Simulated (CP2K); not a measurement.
# C2H7FSSn (SMILES C[CH2][SnH]([F])[SH]): PM6

What is the energy change on altering one bond length of C2H7FSSn at PM6? 

The results are computed with CP2K 2026.2.

4 further runs of the same task are left out: 1 that didn't finish, 3 set aside as unsound or not needed.

**1. Starting point**

C2H7FSSn has 12 atoms, charge 0, and is taken as a singlet. As SMILES, `C[CH2][SnH]([F])[SH]`. The shape comes from a force field and isn't a relaxed structure. This is one conformer, not always the lowest.

Bond lengths: C1–C2 1.459 Å, C2–Sn3 2.163 Å, Sn3–F4 1.841 Å, Sn3–S5 2.413 Å, C1–H6 1.163 Å, C1–H7 1.117 Å, C1–H8 1.098 Å, C2–H9 1.125 Å, C2–H10 1.118 Å, Sn3–H11 1.759 Å, S5–H12 1.416 Å. Some angles: C1–C2–Sn3 110.7°, C2–Sn3–F4 109.9°, C2–Sn3–S5 109.6°, F4–Sn3–S5 111.1°, C1–C2–H9 107.8°, C1–C2–H10 108.9°, Sn3–C2–H9 111.5°, Sn3–C2–H10 110.8°, C2–C1–H6 112.2°, C2–C1–H7 113.2°.

**2. A single-point energy at PM6**

mol.inp

```
&GLOBAL
  PROJECT mol
  RUN_TYPE ENERGY
  PRINT_LEVEL MEDIUM
&END GLOBAL

&FORCE_EVAL
  METHOD Quickstep
  &DFT
    &QS
      METHOD PM6
      EPS_DEFAULT 1.0E-10
      &SE
        &COULOMB
          CUTOFF [angstrom] 50
          RC_RANGE [angstrom] 0
        &END COULOMB
        &EXCHANGE
          CUTOFF [angstrom] 50
          RC_RANGE [angstrom] 0
        &END EXCHANGE
      &END SE
    &END QS
    &POISSON
      PERIODIC NONE
      POISSON_SOLVER ANALYTIC
    &END POISSON
    &SCF
      SCF_GUESS ATOMIC
      EPS_SCF 1.0E-06
      MAX_SCF 100
      ADDED_MOS 8
      &DIAGONALIZATION
        ALGORITHM STANDARD
      &END DIAGONALIZATION
      &MIXING
        METHOD DIRECT_P_MIXING
        ALPHA 0.4
      &END MIXING
    &END SCF
    &PRINT
      &MOMENTS
        PERIODIC F
        REFERENCE COM
        MAX_MOMENT 1
      &END MOMENTS
      &MO ON
        ENERGIES T
        OCCUPATION_NUMBERS T
        NDIGITS 6
        &EACH
          QS_SCF 0
        &END EACH
        ADD_LAST NUMERIC
      &END MO
      &HIRSHFELD OFF
      &END HIRSHFELD
    &END PRINT
  &END DFT
  # atoms, cell and kinds
  &SUBSYS
    &CELL
      ABC 11.1 12 13
      PERIODIC NONE
    &END CELL
    &COORD
      C     -0.361900     0.784100     1.225900
      C      0.601300    -0.249900     0.864600
      Sn     0.162800    -1.051200    -1.096500
      F     -1.508800    -1.823600    -1.100100
      S      0.311600     0.709500    -2.740000
      H     -0.351500     1.675600     0.478600
      H     -0.170500     1.231800     2.231400
      H     -1.396800     0.419300     1.197100
      H      0.558800    -1.049600     1.655000
      H      1.629600     0.187300     0.893700
      H      1.371100    -2.282500    -1.442400
      H     -0.768700     1.394100    -2.133300
    &END COORD
    &TOPOLOGY
      &CENTER_COORDINATES
      &END CENTER_COORDINATES
    &END TOPOLOGY
  &END SUBSYS
&END FORCE_EVAL
```

Launch:

```console
$ OMP_NUM_THREADS=1 cp2k.psmp -i mol.inp > mol.out 2>&1
```

The log of the run (excerpt; [...] marks lines left out):

```text
CP2K| version string:                                       CP2K version 2026.2
[...]
 GLOBAL| Method name                                                        CP2K
[...]
 GLOBAL| Run type                                                         ENERGY
[...]
                             - Atoms:                                         12
[...]
                             - Spherical basis functions:                     32
[...]
 Number of electrons:                                                         32
[...]
     1 P_Mix/Diag. 0.40E+00    0.0     0.78380877       -32.2698770433 -3.23E+01
[...]
    25 DIIS/Diag.  0.19E-06    0.0     0.00000064       -38.9648212057  4.69E-13
  *** SCF run converged in    25 steps ***
  Core-core repulsion energy [eV]:                           2120.00208215750445
  Core Hamiltonian energy [eV]:                             -1729.97005760289699
  Two-electron integral energy [eV]:                        -2900.63746256749300
  Electronic energy [eV]:                                   -3180.28878888664349
  Total energy [eV]:                                        -1060.28670672913927
  Atomic reference energy [eV]:                              1057.83777226875281
  Heat of formation [kcal/mol]:                               -56.47377473533544
[...]
 SE_DIPOLE| Moment [Debye]         -1.39157790      -0.02518412      -1.99713520
 SE_DIPOLE| Derivative [a.u.]       0.00000000       0.00000000       0.00000000
 ENERGY| Total FORCE_EVAL ( QS ) energy [hartree]            -38.964821205654133
[...]
```

It took 0.24 s on 1 thread of Arm Neoverse V2, shared host.

**3. The distorted shape at the same level**

job.inp

```
&GLOBAL
  PROJECT_NAME job
  RUN_TYPE ENERGY
  PRINT_LEVEL MEDIUM
&END GLOBAL

&FORCE_EVAL
  METHOD QUICKSTEP
  &DFT
    # Quickstep
    &QS
      METHOD PM6
      EPS_DEFAULT 1.0E-10
      &SE
        &COULOMB
          CUTOFF [angstrom] 50
          RC_RANGE [angstrom] 0
        &END COULOMB
        &EXCHANGE
          CUTOFF [angstrom] 50
          RC_RANGE [angstrom] 0
        &END EXCHANGE
      &END SE
    &END QS
    &POISSON
      PERIODIC NONE
      POISSON_SOLVER ANALYTIC
    &END POISSON
    # self-consistent field
    &SCF
      SCF_GUESS ATOMIC
      EPS_SCF 1.0E-06
      MAX_SCF 100
      ADDED_MOS 8
      &DIAGONALIZATION
        ALGORITHM STANDARD
      &END DIAGONALIZATION
      &MIXING
        METHOD DIRECT_P_MIXING
        ALPHA 0.4
      &END MIXING
    &END SCF
    &PRINT
      &MOMENTS
        PERIODIC F
        REFERENCE COM
        MAX_MOMENT 1
      &END MOMENTS
      &MO ON
        ENERGIES T
        OCCUPATION_NUMBERS T
        NDIGITS 6
        &EACH
          QS_SCF 0
        &END EACH
        ADD_LAST NUMERIC
      &END MO
      &HIRSHFELD OFF
      &END HIRSHFELD
    &END PRINT
  &END DFT
  # atoms, cell and kinds
  &SUBSYS
    &CELL
      ABC 11 12 13
      PERIODIC NONE
    &END CELL
    &COORD
      C     -0.259083     0.827814     1.228810
      C      0.704117    -0.206186     0.867510
      Sn     0.265617    -1.007486    -1.093590
      F     -1.405983    -1.779886    -1.097190
      S      0.414417     0.753214    -2.737090
      H     -0.248683     1.719314     0.481510
      H     -0.067683     1.275514     2.234310
      H     -1.293983     0.463014     1.200010
      H      0.661617    -1.005886     1.657910
      H      1.629600     0.187300     0.893700
      H      1.473917    -2.238786    -1.439490
      H     -0.665883     1.437814    -2.130390
    &END COORD
    &TOPOLOGY
      &CENTER_COORDINATES
      &END CENTER_COORDINATES
    &END TOPOLOGY
  &END SUBSYS
&END FORCE_EVAL
```

Launch:

```console
$ OMP_NUM_THREADS=1 cp2k.psmp -i job.inp > job.out 2>&1
```

The log of the run (excerpt; [...] marks lines left out):

```text
CP2K| version string:                                       CP2K version 2026.2
[...]
 GLOBAL| Method name                                                        CP2K
[...]
 GLOBAL| Run type                                                         ENERGY
[...]
                             - Atoms:                                         12
[...]
                             - Spherical basis functions:                     32
[...]
 Number of electrons:                                                         32
[...]
     1 P_Mix/Diag. 0.40E+00    0.0     0.78542066       -32.2076697181 -3.22E+01
[...]
    25 DIIS/Diag.  0.20E-06    0.0     0.00000065       -38.9602975158  4.97E-13
  *** SCF run converged in    25 steps ***
  Core-core repulsion energy [eV]:                           2126.34870833502100
  Core Hamiltonian energy [eV]:                             -1731.21856237631278
  Two-electron integral energy [eV]:                        -2910.58751365190437
  Electronic energy [eV]:                                   -3186.51231920226519
  Total energy [eV]:                                        -1060.16361086724419
  Atomic reference energy [eV]:                              1057.83777226875281
  Heat of formation [kcal/mol]:                               -53.63511649928683
[...]
 SE_DIPOLE| Moment [Debye]         -1.29307770       0.02261885      -1.94967749
 SE_DIPOLE| Derivative [a.u.]       0.00000000       0.00000000       0.00000000
 ENERGY| Total FORCE_EVAL ( QS ) energy [hartree]            -38.960297515769632
[...]
```

It took 0.24 s on 1 thread of Arm Neoverse V2, shared host.

**4. Summary of results**

Level: PM6.

| quantity | value |
| --- | --- |
| first shape: total energy | -38.96482 Eh |
| first shape: dipole moment | 2.43 D |
| first shape: HOMO energy | -9.50 eV |
| first shape: LUMO energy | -0.54 eV |
| first shape: HOMO–LUMO gap | 8.96 eV |
| first shape: heat of formation | -56.5 kcal/mol |
| distorted shape: total energy | -38.96030 Eh |
| distorted shape: dipole moment | 2.34 D |
| distorted shape: HOMO energy | -9.52 eV |
| distorted shape: LUMO energy | -0.56 eV |
| distorted shape: HOMO–LUMO gap | 8.96 eV |
| distorted shape: heat of formation | -53.6 kcal/mol |
| energy change with the C2–H10 bond shortened from 1.118 to 1.006 Å | 0.123 eV |

With the C2–H10 bond shortened from 1.118 to 1.006 Å the energy rises by 0.12 eV (11.9 kJ/mol). The first shape isn't relaxed at this level, so the change isn't measured from a minimum.
